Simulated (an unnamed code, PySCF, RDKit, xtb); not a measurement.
**MoClF5: which of the isomers drawn lies lowest?**

A sample of isomers of MoClF5 is drawn. Aim: find which of them has the lowest free energy at 298.15 K, then its properties. The sample is small against all isomers, and the most stable one of this formula need not be in it. One structure proposed beforehand is put among the starts (marked given), to see whether the search confirms or beats it.

The funnel: GFN2-xTB relaxations, single points with a density functional, relaxations at PBE0-D4/def2-SVP, harmonic vibrations (at GFN2-xTB), and a last energy at a higher level. All values are calculated.

1 further run of the same task is left out (set aside as unsound or not needed).

## (1) Drawing up candidates

Isomers were drawn by moving bonds and hydrogen atoms under normal valences; this is a sample, not all of them. O–O, O–halogen and N–halogen bonds and N–N–N chains are not drawn. That gives 1 candidate.

```tsv
label	SMILES	spin
c415	[F][Mo]([F])([F])([F])([F])[Cl]	singlet
```

Candidates are built by distance geometry, with a force field where one applies, in up to four conformers (letters a to d). 6 more come from a given structure, shaken or with two atoms exchanged.

## (2) Cheap relaxation of all starts

All 8 starts are relaxed the same way. One of them, c511 (given structure shaken), in full:

start.xyz

```xyz
7
c511
Cl    -0.001556     1.247175    -1.591958
F      0.204191    -0.984521     1.568660
F     -1.701788    -0.846460    -0.033666
F      0.097938    -1.292226    -1.000654
F      1.639550     0.265195     0.066375
F     -0.019597     1.256630     0.871346
Mo     0.121505     0.355924    -0.270867
```

The run is started by

```console
$ xtb start.xyz --gfn 2 --opt
```

The log of the run, cut to the lines that bear on the results:

```text
* xtb version 6.7.1
[...]
          :  # basis functions                  40          :
[...]
          :  # electrons                        48          :
[...]
          :  Hamiltonian                  GFN2-xTB          :
[...]
          :  net charge                          0          :
          :  unpaired electrons                  0          :
[...]
   *** convergence criteria satisfied after 16 iterations ***
[...]
   *** GEOMETRY OPTIMIZATION CONVERGED AFTER 15 ITERATIONS ***
[...]
   *** convergence criteria satisfied after 3 iterations ***
[...]
         ::                     SUMMARY                     ::
         :::::::::::::::::::::::::::::::::::::::::::::::::::::
         :: total energy             -30.578367040206 Eh    ::
         :: gradient norm              0.000877898321 Eh/a0 ::
         :: HOMO-LUMO gap              3.875335146411 eV    ::
         ::.................................................::
         :: SCC energy               -30.620245958589 Eh    ::
         :: -> isotropic ES            0.151995835156 Eh    ::
         :: -> anisotropic ES         -0.002897689927 Eh    ::
         :: -> anisotropic XC         -0.001163144410 Eh    ::
         :: -> dispersion             -0.005942186379 Eh    ::
         :: repulsion energy           0.041878918383 Eh    ::
         :: add. restraining           0.000000000000 Eh    ::
         :: total charge              -0.000000000000 e     ::
         :::::::::::::::::::::::::::::::::::::::::::::::::::::
[...]
        24        2.0000           -0.5098256             -13.8731 (HOMO)
        25                         -0.3674096              -9.9977 (LUMO)
[...]
     #   Z          covCN         q      C6AA      α(0)
     1  17          0.842    -0.072   101.338    15.400
     2   9          0.736    -0.283    12.138     4.115
     3   9          0.737    -0.283    12.131     4.113
     4   9          0.737    -0.283    12.131     4.113
     5   9          0.737    -0.283    12.135     4.114
     6   9          0.737    -0.283    12.134     4.114
     7  42          4.521     1.487   309.398    36.178
[...]
     #   Z sym  total        # sym  WBO       # sym  WBO       # sym  WBO
 ---------------------------------------------------------------------------
     1  17      1.603 --     7      1.334
     2   9      1.254 --     7      1.039
     3   9      1.257 --     7      1.055
     4   9      1.257 --     7      1.055
     5   9      1.257 --     7      1.054
     6   9      1.257 --     7      1.054
     7  42      6.590 --     1      1.334     4      1.055     3      1.055
                             6      1.054     5      1.054     2      1.039
 ---------------------------------------------------------------------------
[...]
molecular dipole:
                 x           y           z       tot (Debye)
 q only:       -0.082       0.465      -0.652
   full:       -0.069       0.384      -0.540       1.694
molecular quadrupole (traceless):
[...]
          | TOTAL ENERGY              -30.578367040206 Eh   |
          | GRADIENT NORM               0.000877898321 Eh/α |
          | HOMO-LUMO GAP               3.875335146411 eV   |
           -------------------------------------------------
[...]
```

## (3) Distinct minima at GFN2-xTB

7 of the 8 relaxations converged; 5 ended on a minimum already found. 2 distinct structures remain:

```tsv
label	start	SMILES after	spin	energy (kcal/mol)	note
c869	altered	[F][Mo]([F])([F])([F])([F])[Cl]	singlet	0.0	
c415b	drawn	[F][Cl].[F][Mo]([F])([F])[F] ‡	singlet	82.8	loosely bound
```

‡ marks the bonded skeleton alone, with all bonds drawn single: no Lewis structure was assigned that passes a check against the bond lengths.

## (4) Second filter: single points

A choice of the minima (the low ones first, few conformers of a pattern, up to a cap) and the lowest that fell apart get a single point at r2SCAN-D4/def2-SVP on the tight-binding geometry, and one at HF/STO-3G for comparison. The lowest singlets are also tried as triplets at the same geometry (label ending in t). The first, c869:

input.yaml

```yaml
crystal:
  periodic: [false, false, false]
  atoms:
    - {symbol: Cl, position_ang: [0.105106, 1.209074, -1.640082]}
    - {symbol: F, position_ang: [0.050873, -1.006336, 1.618648]}
    - {symbol: F, position_ang: [-1.670894, -0.087485, 0.136829]}
    - {symbol: F, position_ang: [0.146927, -1.483986, -0.782670]}
    - {symbol: F, position_ang: [1.818620, 0.006743, 0.258496]}
    - {symbol: F, position_ang: [0.000748, 1.403478, 1.177450]}
    - {symbol: Mo, position_ang: [0.074822, -0.002853, 0.143164]}
basis:
  gaussian:
    orbitals: def2-SVP
output: {orbitals: {seedname: orbitals}}
hamiltonian:
  xc: r2scan
  dispersion: d4
scf:
  lower_state_search: "off"
```

The run is started by

```console
$ dft run input.yaml --threads 2 --pin off --max-ram 5220MiB --events-out events.jsonl --progress --plain --runs-dir runs
```

The log of the run, cut to the lines that bear on the results:

```text
Warning: RAYON_NUM_THREADS=2 ignored (pool sized by the plan → 2); use --threads N
Functional definition: r2SCAN
  name "r2SCAN"
[...]
1238 factors; their error is unknown
[...]
mean field -27948.41540252 eV, -1027.0853219262 hartree, gradient 9.9e-7 eV, S^2 0.000000; 0 other end points of the search recorded, 0 dependent functions left out
reference -27948.41543096 eV, -1027.0853229713 hartree; 38, 38 occupied and 81, 81 virtual orbitals, 1238 factors
Total energy: -27948.46280631 eV, -1027.0870639836 hartree
Checks for a lower state left out: stability, starts, cluster_reference, orbital_swaps, neighbouring_geometries, increment
```

It took 3.3 s on 2 threads of Arm Neoverse V2, shared host; peak memory 0.15 GiB.

Relative energies in kcal/mol, each column from its lowest structure that stays in one piece:

```tsv
label	SMILES	spin	GFN2-xTB	HF/STO-3G	r2SCAN-D4/def2-SVP
c869	[F][Mo]([F])([F])([F])([F])[Cl]	singlet	0.0	0.0	0.0
c869t	[F][Mo]([F])([F])([F])([F])[Cl]	triplet	–	–	92.4
c415b	[F][Cl].[F][Mo]([F])([F])[F] ‡	singlet	82.8	110.1	138.1
c415bt	[F][Cl].[F][Mo]([F])([F])[F] ‡	triplet	–	–	141.6
```

‡ marks the bonded skeleton alone, with all bonds drawn single: no Lewis structure was assigned that passes a check against the bond lengths.

## (5) Relaxing the best candidates

3 candidates are relaxed at PBE0-D4/def2-SVP (chosen among the lowest in one piece, with other spins of them). The first, c869:

input.yaml: that of step 4 with these lines changed.

```diff
@@ -11,9 +11,5 @@
 basis:
-  gaussian:
-    orbitals: def2-SVP
-output: {orbitals: {seedname: orbitals}}
-hamiltonian:
-  xc: r2scan
-  dispersion: d4
-scf:
-  lower_state_search: "off"
+  gaussian: {orbitals: def2-SVP}
+scf: {lower_state_search: "off"}
+hamiltonian: {xc: pbe0, dispersion: d4}
+relax: {f_tol: 0.006}
```

The run is started by

```console
$ dft run input.yaml --threads 2 --pin off --max-ram 5220MiB --events-out events.jsonl --progress --plain --runs-dir runs
```

The log of the run, cut to the lines that bear on the results:

```text
Warning: RAYON_NUM_THREADS=2 ignored (pool sized by the plan → 2); use --threads N
[...]
Functional definition: PBE0
  name "PBE0"
[...]
1234 factors; integrals over basis functions are off by at most 1.4e-4 eV
[...]
mean field -27935.42391957 eV, -1026.6078937338 hartree, gradient 4.5e-6 eV, S^2 0.000000; 0 other end points of the search recorded, 0 dependent functions left out
[...]
reference -27935.42397727 eV, -1026.6078958541 hartree; 38, 38 occupied and 81, 81 virtual orbitals, 1234 factors
relax step   1: F+E_penalty+E_count = -27935.59705149 eV  Δ(F+E_penalty+E_count) = +0.000e0 eV  max|allowed force component| = 3.485e0 eV/Å  Δτ_max = 0.0000 Å  (17 SCF iters, accepted)
[...]
relax step   4: F+E_penalty+E_count = -27936.24105828 eV  Δ(F+E_penalty+E_count) = -7.846e-4 eV  max|allowed force component| = 6.748e-3 eV/Å  Δτ_max = 0.0080 Å  (24 SCF iters, accepted)
[...]
relax step   5: F+E_penalty+E_count = -27936.24106112 eV  Δ(F+E_penalty+E_count) = -2.839e-6 eV  max|allowed force component| = 1.318e-3 eV/Å  Δτ_max = 0.0005 Å  (15 SCF iters, accepted)
Total energy: -27936.24111899 eV, -1026.6379252584 hartree
Atom 0 at     0.105670     1.253398    -1.705483 Å, force    -0.000114    -0.000544     0.000649 eV/Å
Atom 1 at     0.049530    -1.041921     1.671052 Å, force     0.000284     0.000160     0.000239 eV/Å
Atom 2 at    -1.744173    -0.088427     0.132915 Å, force    -0.000046     0.000089    -0.000044 eV/Å
Atom 3 at     0.150277    -1.543878    -0.825028 Å, force     0.000066    -0.000004    -0.000020 eV/Å
Atom 4 at     1.892349     0.009582     0.259863 Å, force    -0.000196    -0.000160     0.000300 eV/Å
Atom 5 at    -0.002128     1.465074     1.217765 Å, force     0.000061    -0.000319     0.000194 eV/Å
Atom 6 at     0.074677    -0.015192     0.160750 Å, force    -0.000055     0.000777    -0.001318 eV/Å
Dipole moment:     0.003001     0.121826    -0.179175 e Å
Checks for a lower state left out: stability, starts, cluster_reference, orbital_swaps, neighbouring_geometries, increment
```

Run time: 15 s. Hardware: 2 threads of Arm Neoverse V2, shared host; peak memory 0.26 GiB.

Energy change by step (eV): 0.0000, -0.6245, -0.6432, -0.6440, -0.6440.

After the run. Bond lengths: Cl1–Mo7 2.257 Å, F2–Mo7 1.826 Å, F3–Mo7 1.821 Å, F4–Mo7 1.821 Å, F5–Mo7 1.821 Å, F6–Mo7 1.821 Å. Some angles: Cl1–Mo7–F2 180.0°, Cl1–Mo7–F3 91.4°, Cl1–Mo7–F4 91.4°, Cl1–Mo7–F5 91.4°, Cl1–Mo7–F6 91.4°, F2–Mo7–F3 88.6°, F2–Mo7–F4 88.6°, F2–Mo7–F5 88.6°, F2–Mo7–F6 88.6°, F3–Mo7–F4 90.0°.

## (6) Ranking at PBE0-D4/def2-SVP

```tsv
label	spin	r2SCAN-D4/def2-SVP (kcal/mol)	PBE0-D4/def2-SVP, relaxed (kcal/mol)	time
c869	singlet	0.0	0.0	15 s
c869t	triplet	92.4	42.7	3 min
c415b	singlet	138.1	101.6	65 s
```

c869: Bond lengths: Cl1–Mo7 2.257 Å, F2–Mo7 1.826 Å, F3–Mo7 1.821 Å, F4–Mo7 1.821 Å, F5–Mo7 1.821 Å, F6–Mo7 1.821 Å. Some angles: Cl1–Mo7–F2 180.0°, Cl1–Mo7–F3 91.4°, Cl1–Mo7–F4 91.4°, Cl1–Mo7–F5 91.4°, Cl1–Mo7–F6 91.4°, F2–Mo7–F3 88.6°, F2–Mo7–F4 88.6°, F2–Mo7–F5 88.6°, F2–Mo7–F6 88.6°, F3–Mo7–F4 90.0°.

c869t: Bond lengths: Cl1–Mo7 2.823 Å, F2–Mo7 1.816 Å, F3–Mo7 1.813 Å, F4–Mo7 1.864 Å, F5–Mo7 1.813 Å, F6–Mo7 1.864 Å. Some angles: Cl1–Mo7–F2 180.0°, Cl1–Mo7–F3 72.9°, Cl1–Mo7–F4 89.7°, Cl1–Mo7–F5 72.9°, Cl1–Mo7–F6 89.7°, F2–Mo7–F3 107.1°, F2–Mo7–F4 90.3°, F2–Mo7–F5 107.1°, F2–Mo7–F6 90.3°, F3–Mo7–F4 89.9°.

c415b: Bond lengths: Cl1–F5 1.669 Å, F2–Mo7 1.820 Å, F3–Mo7 1.827 Å, F4–Mo7 1.820 Å, F6–Mo7 1.832 Å. Angles: F2–Mo7–F3 94.7°, F2–Mo7–F4 145.4°, F2–Mo7–F6 98.7°, F3–Mo7–F4 94.7°, F3–Mo7–F6 133.5°, F4–Mo7–F6 98.7°.

## (7) Are they minima? Harmonic frequencies

The lowest few in one piece go on as finalists. In this search the thermal terms come from GFN2-xTB at its own nearest minimum. The first, c869:

start.xyz

```xyz
7
c869
Cl     0.105670     1.253398    -1.705483
F      0.049530    -1.041921     1.671052
F     -1.744173    -0.088427     0.132915
F      0.150277    -1.543878    -0.825028
F      1.892349     0.009582     0.259863
F     -0.002128     1.465074     1.217765
Mo     0.074677    -0.015192     0.160750
```

The run is started by

```console
$ xtb start.xyz --gfn 2 --ohess tight
```

The log of the run, cut to the lines that bear on the results:

```text
* xtb version 6.7.1
[...]
          :  # basis functions                  40          :
[...]
          :  # electrons                        48          :
[...]
          :  Hamiltonian                  GFN2-xTB          :
[...]
          :  net charge                          0          :
          :  unpaired electrons                  0          :
[...]
   *** convergence criteria satisfied after 13 iterations ***
[...]
   *** GEOMETRY OPTIMIZATION CONVERGED AFTER 6 ITERATIONS ***
[...]
   *** convergence criteria satisfied after 3 iterations ***
[...]
         ::                     SUMMARY                     ::
         :::::::::::::::::::::::::::::::::::::::::::::::::::::
         :: total energy             -30.578368221349 Eh    ::
         :: gradient norm              0.000292545430 Eh/a0 ::
         :: HOMO-LUMO gap              3.872595432406 eV    ::
         ::.................................................::
         :: SCC energy               -30.620346520437 Eh    ::
         :: -> isotropic ES            0.151968514729 Eh    ::
         :: -> anisotropic ES         -0.002903703923 Eh    ::
         :: -> anisotropic XC         -0.001167355771 Eh    ::
         :: -> dispersion             -0.005942445510 Eh    ::
         :: repulsion energy           0.041978299089 Eh    ::
         :: add. restraining           0.000000000000 Eh    ::
         :: total charge               0.000000000000 e     ::
         :::::::::::::::::::::::::::::::::::::::::::::::::::::
[...]
        24        2.0000           -0.5096517             -13.8683 (HOMO)
        25                         -0.3673364              -9.9957 (LUMO)
[...]
     #   Z          covCN         q      C6AA      α(0)
     1  17          0.842    -0.073   101.354    15.401
     2   9          0.736    -0.283    12.137     4.114
     3   9          0.737    -0.283    12.133     4.114
     4   9          0.737    -0.283    12.133     4.114
     5   9          0.737    -0.283    12.132     4.114
     6   9          0.737    -0.283    12.132     4.114
     7  42          4.521     1.487   309.381    36.177
[...]
          | TOTAL ENERGY              -30.578368221349 Eh   |
          | TOTAL ENTHALPY            -30.556637991893 Eh   |
          | TOTAL FREE ENERGY         -30.598648506691 Eh   |
          | GRADIENT NORM               0.000292550934 Eh/α |
[...]
```

## (8) Zero-point energy and free-energy terms

As xtb prints them, at 298.15 K, with its own treatment of low modes:

```tsv
label	SMILES	spin	lowest mode (cm⁻¹)	zero-point (kcal/mol)	G − E (kcal/mol)
c869	[F][Mo]([F])([F])([F])([F])[Cl]	singlet	142	7.6	-12.7
c869t	[F][Mo]([F])([F])([F])([F])[Cl]	triplet	92i	5.6	-16.6
c415b	[F][Cl].[F][Mo]([F])([F])[F] ‡	singlet	25	6.7	-16.4
```

‡ marks the bonded skeleton alone, with all bonds drawn single: no Lewis structure was assigned that passes a check against the bond lengths.

c869t keeps an imaginary mode, so the thermal terms were not taken at a true minimum.

## (9) Energies at the top level

Single points at CCSD(T)/def2-SVP + MP2/def2-TZVPP - MP2/def2-SVP on the refined geometries decide the order.

c869, CCSD(T)/def2-SVP:

input.yaml

```yaml
crystal:
  periodic: [false, false, false]
  atoms:
    - {symbol: Cl, position_ang: [0.105670, 1.253398, -1.705483]}
    - {symbol: F, position_ang: [0.049530, -1.041921, 1.671052]}
    - {symbol: F, position_ang: [-1.744173, -0.088427, 0.132915]}
    - {symbol: F, position_ang: [0.150277, -1.543878, -0.825028]}
    - {symbol: F, position_ang: [1.892349, 0.009582, 0.259863]}
    - {symbol: F, position_ang: [-0.002128, 1.465074, 1.217765]}
    - {symbol: Mo, position_ang: [0.074677, -0.015192, 0.160750]}
basis:
  gaussian: {orbitals: def2-SVP}
correlation: {method: ccsd_t, frozen_orbitals: {Cl: 5, Mo: 0, F: 1}}
```

The run is started by

```console
$ dft run input.yaml --threads 2 --pin off --max-ram 5220MiB --events-out events.jsonl --progress --plain --runs-dir runs
```

The log of the run, cut to the lines that bear on the results:

```text
Warning: RAYON_NUM_THREADS=2 ignored (pool sized by the plan → 2); use --threads N
Functional definition: HF
  name "HF"
[...]
1115 factors; integrals over basis functions are off by at most 9.0e-4 eV
[...]
mean field -27856.53251540 eV, -1023.7086881052 hartree, gradient 4.6e-6 eV, S^2 0.000000; 0 other end points of the search recorded, 0 dependent functions left out
10 core orbitals not correlated: weight in the atoms' cores, before any rotation towards them, 1.000 or more for the frozen orbitals, at most 0.000 for the correlated occupied ones
reference -27856.53251540 eV, -1023.7086881052 hartree; 28, 28 occupied and 81, 81 virtual orbitals, 1115 factors
second order -41.84950577 eV of doubles, -0.00000000 eV of singles
cycle   1  -37.78301387 eV  change     4.1e0 eV  update   3.7e-1
[...]
cycle  13  -40.30802620 eV  change    2.5e-5 eV  update   1.5e-5
perturbative correction -1.78003059 eV, -0.0654149176 hartree
Total energy: -27898.62057220 eV, -1025.2553956641 hartree
```

Wall time 46 s (2 threads of Arm Neoverse V2, shared host); peak memory 0.83 GiB.

## (10) c869 at MP2/def2-TZVPP

input.yaml: that of step 9 with these lines changed.

```diff
@@ -1 +1,3 @@
+basis:
+  gaussian: {orbitals: def2-TZVPP}
 crystal:
@@ -10,4 +12,3 @@
     - {symbol: Mo, position_ang: [0.074677, -0.015192, 0.160750]}
-basis:
-  gaussian: {orbitals: def2-SVP}
-correlation: {method: ccsd_t, frozen_orbitals: {Cl: 5, Mo: 0, F: 1}}
+magnetization: {spin_polarized: false}
+correlation: {method: mp2, frozen_orbitals: {Cl: 5, Mo: 0, F: 1}}
```

The run is started by

```console
$ dft run input.yaml --threads 2 --pin off --max-ram 5220MiB --events-out events.jsonl --progress --plain --runs-dir runs
```

The log of the run:

```text
Warning: RAYON_NUM_THREADS=2 ignored (pool sized by the plan → 2); use --threads N
[... 2 set-up lines as earlier in the session ...]
  exchange = exact_x
  correlation = 0
1697 factors; integrals over basis functions are off by at most 6.6e-4 eV
mean field evaluation 1: about -27865.6285 eV, gradient 8.9e1 eV
mean field evaluation 2: about -27865.9337 eV, gradient 9.0e1 eV
mean field evaluation 4: about -27879.4417 eV, gradient 8.3e0 eV
mean field evaluation 8: about -27879.6211 eV, gradient 1.4e0 eV
mean field evaluation 16: about -27879.6269 eV, gradient 2.3e-6 eV
mean field -27879.62690295 eV, -1024.5573911936 hartree, gradient 2.2e-6 eV, S^2 0.000000; 0 other end points of the search recorded, 0 dependent functions left out
10 core orbitals not correlated: weight in the atoms' cores, before any rotation towards them, 1.000 or more for the frozen orbitals, at most 0.000 for the correlated occupied ones
reference -27879.62690295 eV, -1024.5573911936 hartree; 28, 28 occupied and 215, 215 virtual orbitals, 1697 factors
second order -56.08091840 eV of doubles, -0.00000000 eV of singles
Total energy: -27935.70782136 eV, -1026.6183269320 hartree
```

Wall time 8.4 s (2 threads of Arm Neoverse V2, shared host); peak memory 0.71 GiB.

## (11) c869t at CCSD(T)/def2-SVP

input.yaml

```yaml
crystal:
  periodic: [false, false, false]
  atoms:
    - {symbol: Cl, position_ang: [0.109726, 1.424375, -1.957246]}
    - {symbol: F, position_ang: [0.046110, -1.183085, 1.878800]}
    - {symbol: F, position_ang: [-1.652559, 0.090648, -0.124236]}
    - {symbol: F, position_ang: [0.149252, -1.698228, -0.675886]}
    - {symbol: F, position_ang: [1.809404, 0.183966, -0.003403]}
    - {symbol: F, position_ang: [-0.006837, 1.383315, 1.416350]}
    - {symbol: Mo, position_ang: [0.071105, -0.162356, 0.377455]}
basis:
  gaussian:
    orbitals: def2-SVP
scf:
  omitted_lower_state_checks: [cluster_reference]
correlation:
  method: ccsd_t
  frozen_orbitals: {Cl: 5, Mo: 0, F: 1}
magnetization:
  spin_polarized: true
  initial_magnetization: 2
```

The run is started by

```console
$ dft run input.yaml --threads 2 --pin off --max-ram 5220MiB --events-out events.jsonl --progress --plain --runs-dir runs
```

The log of the run, cut to the lines that bear on the results:

```text
Warning: RAYON_NUM_THREADS=2 ignored (pool sized by the plan → 2); use --threads N
[... 2 set-up lines as earlier in the session ...]
[...]
1119 factors; integrals over basis functions are off by at most 8.1e-4 eV
[...]
mean field -27857.59493512 eV, -1023.7477313097 hartree, gradient 5.1e-6 eV, S^2 2.012135; 13 other end points of the search recorded, 0 dependent functions left out
10 core orbitals not correlated: weight in the atoms' cores, before any rotation towards them, 1.000 or more for the frozen orbitals, at most 0.000 for the correlated occupied ones
reference -27857.59493512 eV, -1023.7477313097 hartree; 29, 27 occupied and 80, 82 virtual orbitals, 1119 factors
second order -38.65015095 eV of doubles, -0.00000000 eV of singles
cycle   1  -36.66199735 eV  change     2.0e0 eV  update   2.7e-1
[...]
cycle  12  -38.38566849 eV  change    4.5e-5 eV  update   1.8e-5
perturbative correction -1.22098617 eV, -0.0448704140 hartree
Total energy: -27897.20158978 eV, -1025.2032490220 hartree
Checks for a lower state left out: cluster_reference
```

It took 3.9 min on 2 threads of Arm Neoverse V2, shared host; peak memory 2.2 GiB.

For c415b the log finds that unrestricted Hartree-Fock orbitals lie lower, a sign to watch the closed-shell reference there.

(Part 1 of 2 ends here.)
